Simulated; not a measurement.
# N on a two-dimensional sheet of GaAs of the honeycomb type: a line through an energy map, part 2 of 2

One line of a two-coordinate grid on N on a two-dimensional sheet of GaAs of the honeycomb type (2 atoms of substrate and one adsorbate in a 1 × 1 cell): height of N3 above the plane of Ga1 is varied, at position of N3 along the first surface vector, from above Ga1 = 2.01 Å.

DFT PBE+D3(BJ), scalar-relativistic, plane waves, PAW. The steps go on from the part before.

### Step 9. The run at (2.01 Å, 2.99 Å)

Input file input.yaml:

```yaml
crystal:
  lattice:
    - [4.0241507487, 0.0, 0.0]
    - [-2.0120753743, 3.485016777, 0.0]
    - [0.0, 0.0, 17.5876032423]
  atoms:
    - { symbol: Ga, position: [0.3333333333, 0.6666666667, 0.2608430028] }
    - { symbol: As, position: [0.6666666667, 0.3333333333, 0.2274329222] }
    - { symbol: "N", position: [0.8333333333, 0.6666666667, 0.4308491122], spin: 3.0 }
basis:
  ecutwfc: 420
kpoints:
  mp_grid: { grid: [9, 9, 1] }
hamiltonian:
  xc: pbe
  pseudopotentials: { kind: paw, paw: { folder: soft_1 } }
  dispersion: d3bj
scf:
  occupations: { method: gaussian, width: 0.05 }
output:
  forces: true
  eigenvalues: true
  populations: true
magnetization:
  spin_polarized: true
efield:
  axis: 3
  dipole_correction: true
  ramp_width: 0.04
```

Command:

```console
> dft run input.yaml --threads 1 --pin off --max-ram 3072MiB --backend cpu --events-out ev --progress --plain --runs-dir out
```

What it wrote, cut to the lines that bear on the results:

```text
[...]
this state was not tested for a lower state beside it, because the mixer in use, unlike msr1, does not test its closes by its own steps (another_mixer; see scf.mixing.algorithm and scf.lower_state_search)
SCF converged after 13 iterations
Magnetization: 3.0000 μB (18.0000 up, 15.0000 down)
Absolute magnetization: 3.0239 μB (∫|ρ↑−ρ↓|, with the PAW one-centre terms)
Spin contamination: 0.0045 ħ² per cell (⟨S²⟩ above its minimum at these occupations)
Per-site moments (μB) at R_I (Å): [(0.0004977321762583548, 0.9885558255471409), (0.0404144573703031, 0.9885558255471409), (2.8110445143356437, 1.4866346237319397)]
Free energy (F): -9018.226112 eV
[...]
E sigma→0 (E₀):  -9018.226112 eV
Fermi energy:    -2.427935 eV
Dipole field:    D = -0.008406 V/Å  (p = -0.011457 e·Å, saw-weighted, corrected)
Work function:   Φ+ = 5.3271 eV   Φ− = 5.1792 eV
Levels:          The Fermi level and band energies are counted from a zero that moves with the ramp; work functions are not
[...]
--- Forces (eV/Å), atoms counted from 1 ---
  atom   1  Ga     0.00000000     0.00792594     0.13443556
  atom   2  As    -0.00000000    -0.01604582     0.00490950
  atom   3  N      0.00000000     0.00810816    -0.13932009
[...]
--- Band table (eV; the first three rows and the last of 50) ---
  k-point 0 ↑: bands = ["-37.3280", "-37.3275", "-37.3000", "-37.2994", "-37.2983", "-17.2460", "-17.1466", "-17.1458", "-17.0883", "-17.0876", "-17.0488", "-13.9515", "-5.8917", "-5.2215", "-5.1946", "-4.7893", "-2.9065", "-2.9056", "-1.5841", "1.1892", "2.2812", "2.2812"]
[...]
--- Löwdin populations: 3 sites ---
  site symbol       q [e]    m [muB]
     0     Ga     12.8304    -0.0261
     1     As     15.0765     0.0963
     2      N      5.0275     2.9293
  spilling = 0.001989 (of n_electrons = 33.000000)
```

It took 30 s on 1 thread of Arm Neoverse V2, shared host; peak memory 0.53 GiB.

This gives gap on the mesh 0.72 eV; ionisation potential 5.68 eV (top face), 5.54 eV (bottom face); electron affinity 4.97 eV (top face), 4.82 eV (bottom face); dipole along +c -0.011 e·Å per cell.

### Step 10. The run at (2.01 Å, 3.69 Å)

Edit input.yaml of step 9 so:

```diff
@@ -8,3 +8,3 @@
     - { symbol: As, position: [0.6666666667, 0.3333333333, 0.2274329222] }
-    - { symbol: "N", position: [0.8333333333, 0.6666666667, 0.4308491122], spin: 3.0 }
+    - { symbol: "N", position: [0.8333333333, 0.6666666667, 0.4706498736], spin: 3.0 }
 basis:
```

Command:

```console
> dft run input.yaml --threads 1 --pin off --max-ram 3072MiB --backend cpu --events-out ev --progress --plain --runs-dir out
```

What it wrote, cut to the lines that bear on the results:

```text
[...]
this state was not tested for a lower state beside it, because the mixer in use, unlike msr1, does not test its closes by its own steps (another_mixer; see scf.mixing.algorithm and scf.lower_state_search)
SCF converged after 14 iterations
Magnetization: 3.0000 μB (18.0000 up, 15.0000 down)
Absolute magnetization: 3.0135 μB (∫|ρ↑−ρ↓|, with the PAW one-centre terms)
Spin contamination: 0.0030 ħ² per cell (⟨S²⟩ above its minimum at these occupations)
Per-site moments (μB) at R_I (Å): [(5.627407418215349e-6, 0.9885558255471409), (0.013642353574802781, 0.9885558255471409), (2.910662504172513, 1.6599621838271867)]
Free energy (F): -9018.149487 eV
[...]
E sigma→0 (E₀):  -9018.149487 eV
Fermi energy:    -2.315159 eV
Dipole field:    D = 0.016563 V/Å  (p = 0.022577 e·Å, saw-weighted, corrected)
Work function:   Φ+ = 4.9900 eV   Φ− = 5.2813 eV
Levels:          The Fermi level and band energies are counted from a zero that moves with the ramp; work functions are not
[...]
--- Forces (eV/Å), atoms counted from 1 ---
  atom   1  Ga     0.00000000     0.00116866     0.06126458
  atom   2  As    -0.00000000    -0.00010270     0.01743236
  atom   3  N     -0.00000000    -0.00106652    -0.07871361
[...]
--- Band table (eV; the first three rows and the last of 50) ---
  k-point 0 ↑: bands = ["-37.1071", "-37.1070", "-37.0738", "-37.0736", "-37.0708", "-17.2586", "-17.0352", "-16.9353", "-16.9352", "-16.8755", "-16.8754", "-13.7293", "-5.7967", "-5.4056", "-5.3982", "-4.9720", "-2.6867", "-2.6866", "-1.3674", "1.0532", "2.1388", "2.4831"]
[...]
--- Löwdin populations: 3 sites ---
  site symbol       q [e]    m [muB]
     0     Ga     12.8425    -0.0131
     1     As     15.0872     0.0332
     2      N      5.0051     2.9788
  spilling = 0.001977 (of n_electrons = 33.000000)
```

It took 35 s on 1 thread of Arm Neoverse V2, shared host; peak memory 0.53 GiB.

This gives gap on the mesh 0.56 eV (a mesh can miss band crossings, so it may be none); dipole along +c 0.023 e·Å per cell.

### Step 11. Changing settings: xc revpbe, ecutwfc left out

Edit input.yaml of step 10 so:

```diff
@@ -9,4 +9,2 @@
     - { symbol: "N", position: [0.8333333333, 0.6666666667, 0.4706498736], spin: 3.0 }
-basis:
-  ecutwfc: 420
 kpoints:
@@ -14,3 +12,3 @@
 hamiltonian:
-  xc: pbe
+  xc: revpbe
   pseudopotentials: { kind: paw, paw: { folder: soft_1 } }
@@ -22,3 +20,2 @@
   eigenvalues: true
-  populations: true
 magnetization:
```

Command:

```console
> dft run input.yaml --threads 1 --pin off --max-ram 3072MiB --backend cpu --events-out ev --progress --plain --runs-dir out
```

What it wrote:

```text
Warning: RAYON_NUM_THREADS=1 ignored (pool sized by the plan → 1); use --threads N
Engine: dft, aarch64-unknown-linux-gnu
[... 4 set-up lines as earlier in the session ...]
Functional definition: revPBE
  parameter kappa = 1.245
  parameter beta = 0.06672455060314922
  exchange = pbe_x(kappa = kappa, mu = beta*pi^2/3)
  correlation = pbe_c(beta = beta)
Crystal: 3 atoms, lattice volume = 246.653 Å³
Basis set: ecut = 420 eV, 4883 PW (Γ), exchange–correlation on 54×54×240 points (8 copies of the dense FFT grid, shifted against one another)
Bands: 22, of which v1, the nominal top of the filled ones, is band 17 counted from 1 (16 counted from 0)
[... 1 set-up line as earlier in the session ...]
k-points: 25 of 81 (time reversal used)
Non-local potential: Ga, projectors of the file, l = 0: 2, l = 1: 2, l = 2: 3, l = 3: 1
Non-local potential: As, projectors of the file, l = 0: 2, l = 1: 2, l = 2: 3, l = 3: 1
Non-local potential: N, projectors of the file, l = 0: 2, l = 1: 2, l = 2: 1
PAW form: soft (Blöchl's): semilocal exchange-correlation on the pseudo side does not see the compensation charge
PAW frozen core: Ga, regenerated for the run's functional, and the local potential with it (the file was generated under x = pbe(κ = 0.804, μ = 0.2195149727645171), c = pbe(β = 0.06672455060314922))
PAW frozen core: As, regenerated for the run's functional, and the local potential with it (the file was generated under x = pbe(κ = 0.804, μ = 0.2195149727645171), c = pbe(β = 0.06672455060314922))
PAW frozen core: N, regenerated for the run's functional, and the local potential with it (the file was generated under x = pbe(κ = 0.804, μ = 0.2195149727645171), c = pbe(β = 0.06672455060314922))
PAW one-centre angular grid: Ga, 590 points (default); XC on 64 Gauss nodes
PAW one-centre angular grid: As, 590 points (default); XC on 64 Gauss nodes
PAW one-centre angular grid: N, 110 points (default); XC on 64 Gauss nodes
Starting moments: Σ|m| = 3 μB on 1 of 3 sites
Initial wavefunctions: pseudopotential atomic-orbital guess
Functional: x = revpbe(κ = 1.245, μ = 0.2195149727645171), c = pbe(β = 0.06672455060314922)
SCF iter   1: F=—  HF=-9028.433542 eV  |F-HF|=—  |Δ(HF+E_count)|=         —  Δρ=9.74e-3 (↑9.74e-3 ↓8.98e-3)  dr2=1.26e0  dr2_m=1.31e-2  M=3.000 μB ∫|m|=3.004 μB  β_m=0.30  ethr=3.10e-3  p=-0.000 e·Å  D=-5.66e-8 V/Å  ΔV_dip=0.00 eV  dr2_dipole=4.41e-2  V_vac-E_F(+/−)=5.84/5.84 eV  ⟨swp⟩=6.7  Hψ=5852  notcnv=0
efield: sawtooth ramp at fractional position 0.8290 (placed from the atoms, in the widest stretch of the axis that holds none; the zero of the levels goes with the place), width 0.0400; the density the first Hamiltonian is built on has a dipole p = -0.000 e·Å; the dipole correction subtracts the counter field D = -5.66e-8 V/Å, which shifts the + side's vacuum level by +0.00 eV against the − side's; the planar-averaged density in the ramp window peaks in size at 3.3e-6 e/Å³
preconditioner: auto → Resta (q_TF=auto, 1.951 Å⁻¹)  ε∞=1.8  [insulator: Δε(μ)=1.371 eV  Ē_g=12.836 eV  σ=0.050 eV  W_gap=1.00  n_scr=40 (ndim 8)  ℏωp=11.3 eV  f_vac=0.610  D(μ)=0.00/eV (n_scr^D=0)  ε∞_Penn≈1.8  vacuum switching on, ρ_ref=1.2e-2 e/Å³]
spin=Collinear: Resta preconditioning applied to the charge; magnetization (m = ρ↑ − ρ↓) channel mixes plain (no charge-response kernel on spin).
SCF iter   2: F=—  HF=-9028.227031 eV  |F-HF|=—  |Δ(HF+E_count)|=   2.07e-1  Δρ=6.10e-3 (↑6.10e-3 ↓5.79e-3)  dr2=3.21e-1  dr2_m=5.37e-3  M=3.000 μB ∫|m|=3.006 μB  β_m=0.30  ethr=3.10e-3  p=0.063 e·Å  D=4.60e-2 V/Å  ΔV_dip=-0.81 eV  dr2_dipole=6.97e-4  V_vac-E_F(+/−)=5.16/5.97 eV  ⟨swp⟩=2.9  Hψ=1807  notcnv=0  defer=61  κ⁻¹=1.0e0(r=1)
SCF iter   3: F=—  HF=-9028.195184 eV  |F-HF|=—  |Δ(HF+E_count)|=   3.18e-2  Δρ=3.52e-3 (↑3.52e-3 ↓3.47e-3)  dr2=9.47e-2  dr2_m=2.39e-3  M=3.000 μB ∫|m|=3.007 μB  β_m=0.30  ethr=9.72e-4  p=0.051 e·Å  D=3.74e-2 V/Å  ΔV_dip=-0.66 eV  dr2_dipole=6.75e-4  V_vac-E_F(+/−)=4.96/5.62 eV  ⟨swp⟩=2.2  Hψ=1319  notcnv=0  defer=61  κ⁻¹=7.4e-2(r=2)
SCF iter   4: F=—  HF=-9028.196721 eV  |F-HF|=—  |Δ(HF+E_count)|=   1.54e-3  Δρ=1.40e-3 (↑1.40e-3 ↓1.19e-3)  dr2=7.42e-3  dr2_m=1.50e-3  M=3.000 μB ∫|m|=3.008 μB  β_m=0.30  ethr=2.87e-4  p=0.030 e·Å  D=2.20e-2 V/Å  ΔV_dip=-0.39 eV  dr2_dipole=4.02e-5  V_vac-E_F(+/−)=4.81/5.20 eV  ⟨swp⟩=3.4  Hψ=1657  notcnv=0  defer=61  κ⁻¹=1.1e-3(r=3)
SCF iter   5: F=—  HF=-9028.202647 eV  |F-HF|=—  |Δ(HF+E_count)|=   5.93e-3  Δρ=5.97e-4 (↑5.67e-4 ↓5.97e-4)  dr2=1.16e-3  dr2_m=6.42e-4  M=3.000 μB ∫|m|=3.009 μB  β_m=0.30  ethr=2.25e-5  p=0.035 e·Å  D=2.54e-2 V/Å  ΔV_dip=-0.45 eV  dr2_dipole=2.62e-4  V_vac-E_F(+/−)=4.82/5.27 eV  ⟨swp⟩=2.1  Hψ=1616  notcnv=0  defer=61  κ⁻¹=1.2e-4(r=4)
SCF iter   6: F=—  HF=-9028.203897 eV  |F-HF|=—  |Δ(HF+E_count)|=   1.25e-3  Δρ=4.02e-4 (↑4.00e-4 ↓4.02e-4)  dr2=1.42e-4  dr2_m=3.28e-4  M=3.000 μB ∫|m|=3.011 μB  β_m=1.20  ethr=3.52e-6  p=0.030 e·Å  D=2.18e-2 V/Å  ΔV_dip=-0.38 eV  dr2_dipole=5.22e-6  V_vac-E_F(+/−)=4.83/5.22 eV  ⟨swp⟩=2.0  Hψ=1595  notcnv=0  defer=61
Mixer restart at iter 6: flushing history
spin-set hold released at iteration 6 (site moments contracting): the magnetisation degrees of freedom join the quasi-Newton model from the next iteration; the mixer history was flushed
SCF iter   7: F=—  HF=-9028.204924 eV  |F-HF|=—  |Δ(HF+E_count)|=   1.03e-3  Δρ=1.16e-4 (↑1.13e-4 ↓1.16e-4)  dr2=7.98e-5  dr2_m=9.85e-6  M=3.000 μB ∫|m|=3.015 μB  β_m=1.20  ethr=4.32e-7  p=0.029 e·Å  D=2.12e-2 V/Å  ΔV_dip=-0.37 eV  dr2_dipole=3.67e-6  V_vac-E_F(+/−)=4.84/5.21 eV  ⟨swp⟩=2.0  Hψ=1577  notcnv=0  defer=61  κ⁻¹=1.0e0(r=1)
density mixer auto → broyden: gapped, with many states about μ (density of states about μ 0.49 of a free-electron gas's, 40 screened modes)
SCF iter   8: F=—  HF=-9028.205319 eV  |F-HF|=—  |Δ(HF+E_count)|=   3.95e-4  Δρ=7.37e-5 (↑7.37e-5 ↓7.09e-5)  dr2=4.62e-5  dr2_m=2.93e-7  M=3.000 μB ∫|m|=3.016 μB  β_m=1.20  ethr=2.42e-7  p=0.028 e·Å  D=2.08e-2 V/Å  ΔV_dip=-0.37 eV  dr2_dipole=5.09e-7  V_vac-E_F(+/−)=4.85/5.21 eV  ⟨swp⟩=2.0  Hψ=1246  notcnv=0  defer=61  κ⁻¹=2.7e-2(r=2)
SCF iter   9: F=—  HF=-9028.205662 eV  |F-HF|=—  |Δ(HF+E_count)|=   3.43e-4  Δρ=2.88e-5 (↑2.82e-5 ↓2.88e-5)  dr2=7.42e-6  dr2_m=1.76e-7  M=3.000 μB ∫|m|=3.017 μB  β_m=1.20  ethr=1.40e-7  p=0.028 e·Å  D=2.03e-2 V/Å  ΔV_dip=-0.36 eV  dr2_dipole=3.03e-8  V_vac-E_F(+/−)=4.85/5.21 eV  ⟨swp⟩=2.0  Hψ=1489  notcnv=0  defer=61  κ⁻¹=6.0e-3(r=3)
SCF iter  10: F=—  HF=-9028.205692 eV  |F-HF|=—  |Δ(HF+E_count)|=   3.04e-5  Δρ=1.11e-5 (↑1.06e-5 ↓1.11e-5)  dr2=1.50e-6  dr2_m=2.03e-8  M=3.000 μB ∫|m|=3.017 μB  β_m=1.20  ethr=2.25e-8  p=0.028 e·Å  D=2.02e-2 V/Å  ΔV_dip=-0.36 eV  dr2_dipole=2.03e-8  V_vac-E_F(+/−)=4.85/5.21 eV  ⟨swp⟩=2.0  Hψ=1489  notcnv=0  defer=61  κ⁻¹=1.2e-3(r=4)
SCF iter  11: F=—  HF=-9028.205694 eV  |F-HF|=—  |Δ(HF+E_count)|=   1.79e-6  Δρ=5.65e-6 (↑5.65e-6 ↓5.56e-6)  dr2=2.64e-7  dr2_m=1.07e-8  M=3.000 μB ∫|m|=3.016 μB  β_m=1.20  ethr=4.56e-9  p=0.028 e·Å  D=2.03e-2 V/Å  ΔV_dip=-0.36 eV  dr2_dipole=1.40e-9  V_vac-E_F(+/−)=4.85/5.21 eV  ⟨swp⟩=2.0  Hψ=1339  notcnv=0  defer=61  κ⁻¹=4.4e-4(r=5)
SCF iter  12: F=—  HF=-9028.205694 eV  |F-HF|=—  |Δ(HF+E_count)|=   5.63e-7  Δρ=2.71e-6 (↑2.37e-6 ↓2.71e-6)  dr2=4.46e-8  dr2_m=1.26e-9  M=3.000 μB ∫|m|=3.016 μB  β_m=1.20  ethr=3.03e-10  p=0.028 e·Å  D=2.03e-2 V/Å  ΔV_dip=-0.36 eV  dr2_dipole=2.78e-10  V_vac-E_F(+/−)=4.85/5.21 eV  ⟨swp⟩=9.5  Hψ=5210  notcnv=0  κ⁻¹=7.1e-5(r=6)
SCF iter  13: F=—  HF=-9028.205695 eV  |F-HF|=—  |Δ(HF+E_count)|=   4.54e-7  Δρ=1.23e-6 (↑1.03e-6 ↓1.23e-6)  dr2=1.08e-8  dr2_m=4.95e-10  M=3.000 μB ∫|m|=3.016 μB  β_m=1.20  ethr=1.35e-10  p=0.028 e·Å  D=2.03e-2 V/Å  ΔV_dip=-0.36 eV  dr2_dipole=1.73e-9  V_vac-E_F(+/−)=4.85/5.21 eV  ⟨swp⟩=5.8  Hψ=4113  notcnv=0  κ⁻¹=2.1e-5(r=7)
SCF iter  14: F=—  HF=-9028.205695 eV  |F-HF|=—  |Δ(HF+E_count)|=   9.81e-9  Δρ=6.77e-7 (↑6.77e-7 ↓6.39e-7)  dr2=2.22e-9  dr2_m=1.74e-10  M=3.000 μB ∫|m|=3.016 μB  β_m=1.20  ethr=3.27e-11  p=0.028 e·Å  D=2.03e-2 V/Å  ΔV_dip=-0.36 eV  dr2_dipole=2.37e-11  V_vac-E_F(+/−)=4.85/5.21 eV  ⟨swp⟩=4.0  Hψ=3822  notcnv=0  κ⁻¹=4.6e-6(r=8)
SCF iter  15: F=-9028.205695 eV  HF=-9028.205695 eV  |F-HF|=1.24e-9  |Δ(HF+E_count)|=   2.73e-8  Δρ=2.70e-7 (↑2.63e-7 ↓2.70e-7)  dr2=3.89e-10  dr2_m=4.92e-12  M=3.000 μB ∫|m|=3.016 μB  ethr=6.72e-12  p=0.028 e·Å  D=2.03e-2 V/Å  ΔV_dip=-0.36 eV  dr2_dipole=3.65e-12  V_vac-E_F(+/−)=4.85/5.21 eV  ⟨swp⟩=4.2  Hψ=3538  notcnv=0
SCF 1 converged in 15 iterations: F = -9028.205695 eV  dr2 = 3.89e-10
this state was not tested for a lower state beside it, because the mixer in use, unlike msr1, does not test its closes by its own steps (another_mixer; see scf.mixing.algorithm and scf.lower_state_search)
SCF converged after 15 iterations
Magnetization: 3.0000 μB (18.0000 up, 15.0000 down)
Absolute magnetization: 3.0166 μB (∫|ρ↑−ρ↓|, with the PAW one-centre terms)
Spin contamination: 0.0032 ħ² per cell (⟨S²⟩ above its minimum at these occupations)
Per-site moments (μB) at R_I (Å): [(-0.00020356407352371673, 0.9885558255471409), (0.013884417329597649, 0.9885558255471409), (2.914691818742686, 1.6599621838271867)]
Free energy (F): -9028.205695 eV
Harris-Foulkes:  -9028.205695 eV  (|F-HF|=1.24e-9)
Internal energy: -9028.205695 eV  (E = F + TS)
E sigma→0 (E₀):  -9028.205695 eV
Fermi energy:    -2.207402 eV
Dipole field:    D = 0.020271 V/Å  (p = 0.027631 e·Å, saw-weighted, corrected)
Work function:   Φ+ = 4.8511 eV   Φ− = 5.2075 eV
Levels:          The Fermi level and band energies are counted from a zero that moves with the ramp; work functions are not
--- Per-component energies (eV) ---
  E_band       = -638.654451
  E_kinetic    = 324.013309
  E_local      = -15625.414865  (includes V_loc(G=0)·N_el)
  E_nonlocal   = -450.361117
  E_hartree    = 7921.092478
  E_xc         = -188.845559
  E_vxc        = -198.011072  (∫ρ·V_xc dr)
  E_paw        = -4138.492891  (= ΣΔE_a)
  E_vpaw       = -531.909667  (= ΣTr[D̂ρ^β])
  E_aug_tail   = 0.000519  (compensation charges beyond the density's cutoff)
  E_efield     = 0.000280  (sawtooth field / dipole correction)
  E_vefield    = 0.842891  (∫n·V_field dr)
  E_ewald      = 3130.687603
  E_disp       = -0.613921  (pairwise vdW)
  E_core_change = -0.271530  (= ΣΔE_core)
  E_smearing   = -0.000000  (= −TS)
  E_closure    = -0.000000  (closes the sum)
  Σ components = -9028.205695   (vs F -9028.205695, Δ=0.00e0)
--- Forces (eV/Å), atoms counted from 1 ---
  atom   1  Ga     0.00000000     0.00112792     0.10992430
  atom   2  As    -0.00000000    -0.00046852    -0.03368543
  atom   3  N     -0.00000000    -0.00066032    -0.07624450
  max |Σ_I F_I| component: 5.63e-6 eV/Å
--- Band table (eV; the first three rows and the last of 50) ---
  k-point 0 ↑: bands = ["-36.9613", "-36.9612", "-36.9260", "-36.9259", "-36.9224", "-17.2956", "-16.9214", "-16.8192", "-16.8191", "-16.7571", "-16.7570", "-13.5927", "-5.7416", "-5.3763", "-5.3688", "-4.8489", "-2.5751", "-2.5749", "-1.1853", "1.2570", "2.1272", "2.6078"]
  k-point 1 ↑: bands = ["-36.9612", "-36.9611", "-36.9261", "-36.9259", "-36.9223", "-17.2871", "-16.9174", "-16.8229", "-16.8182", "-16.7589", "-16.7537", "-13.4768", "-5.7283", "-5.4309", "-5.3881", "-4.9465", "-3.5935", "-2.8048", "-0.2038", "1.3877", "2.2490", "2.4730"]
  k-point 2 ↑: bands = ["-36.9613", "-36.9608", "-36.9262", "-36.9259", "-36.9221", "-17.2658", "-16.9087", "-16.8315", "-16.8167", "-16.7634", "-16.7446", "-13.1444", "-6.0184", "-5.6108", "-5.5790", "-5.4180", "-3.9254", "-3.2821", "0.2192", "1.3473", "2.5914", "2.9663"]
  k-point 24 ↓: bands = ["-36.9607", "-36.9598", "-36.9221", "-36.9218", "-36.9164", "-16.8948", "-16.8427", "-16.8177", "-16.7682", "-16.7308", "-12.6457", "-12.3856", "-7.6401", "-4.7708", "-3.2008", "-1.7449", "-1.3700", "-1.2490", "0.1570", "2.5708", "3.2484", "3.9746"]
```

It took 36 s on 1 thread of Arm Neoverse V2, shared host; peak memory 0.55 GiB.

| run | ending | energy change | gap (eV) | abs. moment (μB) | force (eV/Å) | cycles | time |
| --- | --- | --- | --- | --- | --- | --- | --- |
| step 10 | converged | - | 0.56 | 3.01 | 0.08 | 14 | 35 s |
| variant | converged | not comparable | 0.56 | 3.02 | 0.11 | 15 | 36 s |

After a change of functional the difference of the totals has no physical meaning; the largest force goes from 0.08 to 0.11 eV/Å.

### Step 12. The line in numbers

What follows sums up all 2 parts.

| height of N3 above the plane of Ga1 (Å) | step | energy (eV) | slope (eV per Å) | band gap on the k-mesh (eV) | magnetic moment (μB per cell) | dipole moment (e·Å) |
| --- | --- | --- | --- | --- | --- | --- |
| 0.47 | 3 | 1.14 | −7.5 | 0.00 | 0.46 | −0.033 |
| 0.88 | 4 | 0.00 | 0.4 | 0.00 | 0.64 | −0.128 |
| 1.28 | 5 | 0.63 | 2.2 | 0.00 | 0.96 | −0.162 |
| 1.69 | 6 | 1.61 | 2.1 | 0.00 | 1.51 | −0.165 |
| 2.09 | 7 | 2.05 | 0.1 | 0.00 | 2.85 | −0.070 |
| 2.49 | 8 | 2.09 | 0.1 | 0.49 | 3.00 | −0.039 |
| 2.99 | 9 | 2.16 | 0.1 | 0.72 | 3.00 | −0.011 |
| 3.69 | 10 | 2.24 | 0.1 | 0.56 | 3.00 | 0.023 |

Energies count from the lowest point of the line. Slopes come from the forces (and the stress, where the cell changes), not from differences of energies.

| run | outcome |
| --- | --- |
| step 11, run with xc revpbe, ecutwfc left out (against step 10) | converged; the largest force goes from 0.08 to 0.11 eV/Å |

What this shows: Of the points computed the energy is lowest at 0.88 Å. The highest point computed, at 3.69 Å, lies 2.24 eV above the lowest. The gap on the mesh reads zero on part of the line; semilocal functionals close small gaps early. This is one cut through a surface in two coordinates; it holds the lowest point sampled, which need not be a minimum. Between some neighbouring points the energy changes steeply, from close contacts of the rigid frames or a change of state; the map doesn't tell which. The host is rigid and the atom is kept to this plane, so wells and barriers of the map are not those of diffusion. The gap on the mesh closes on part of the grid.
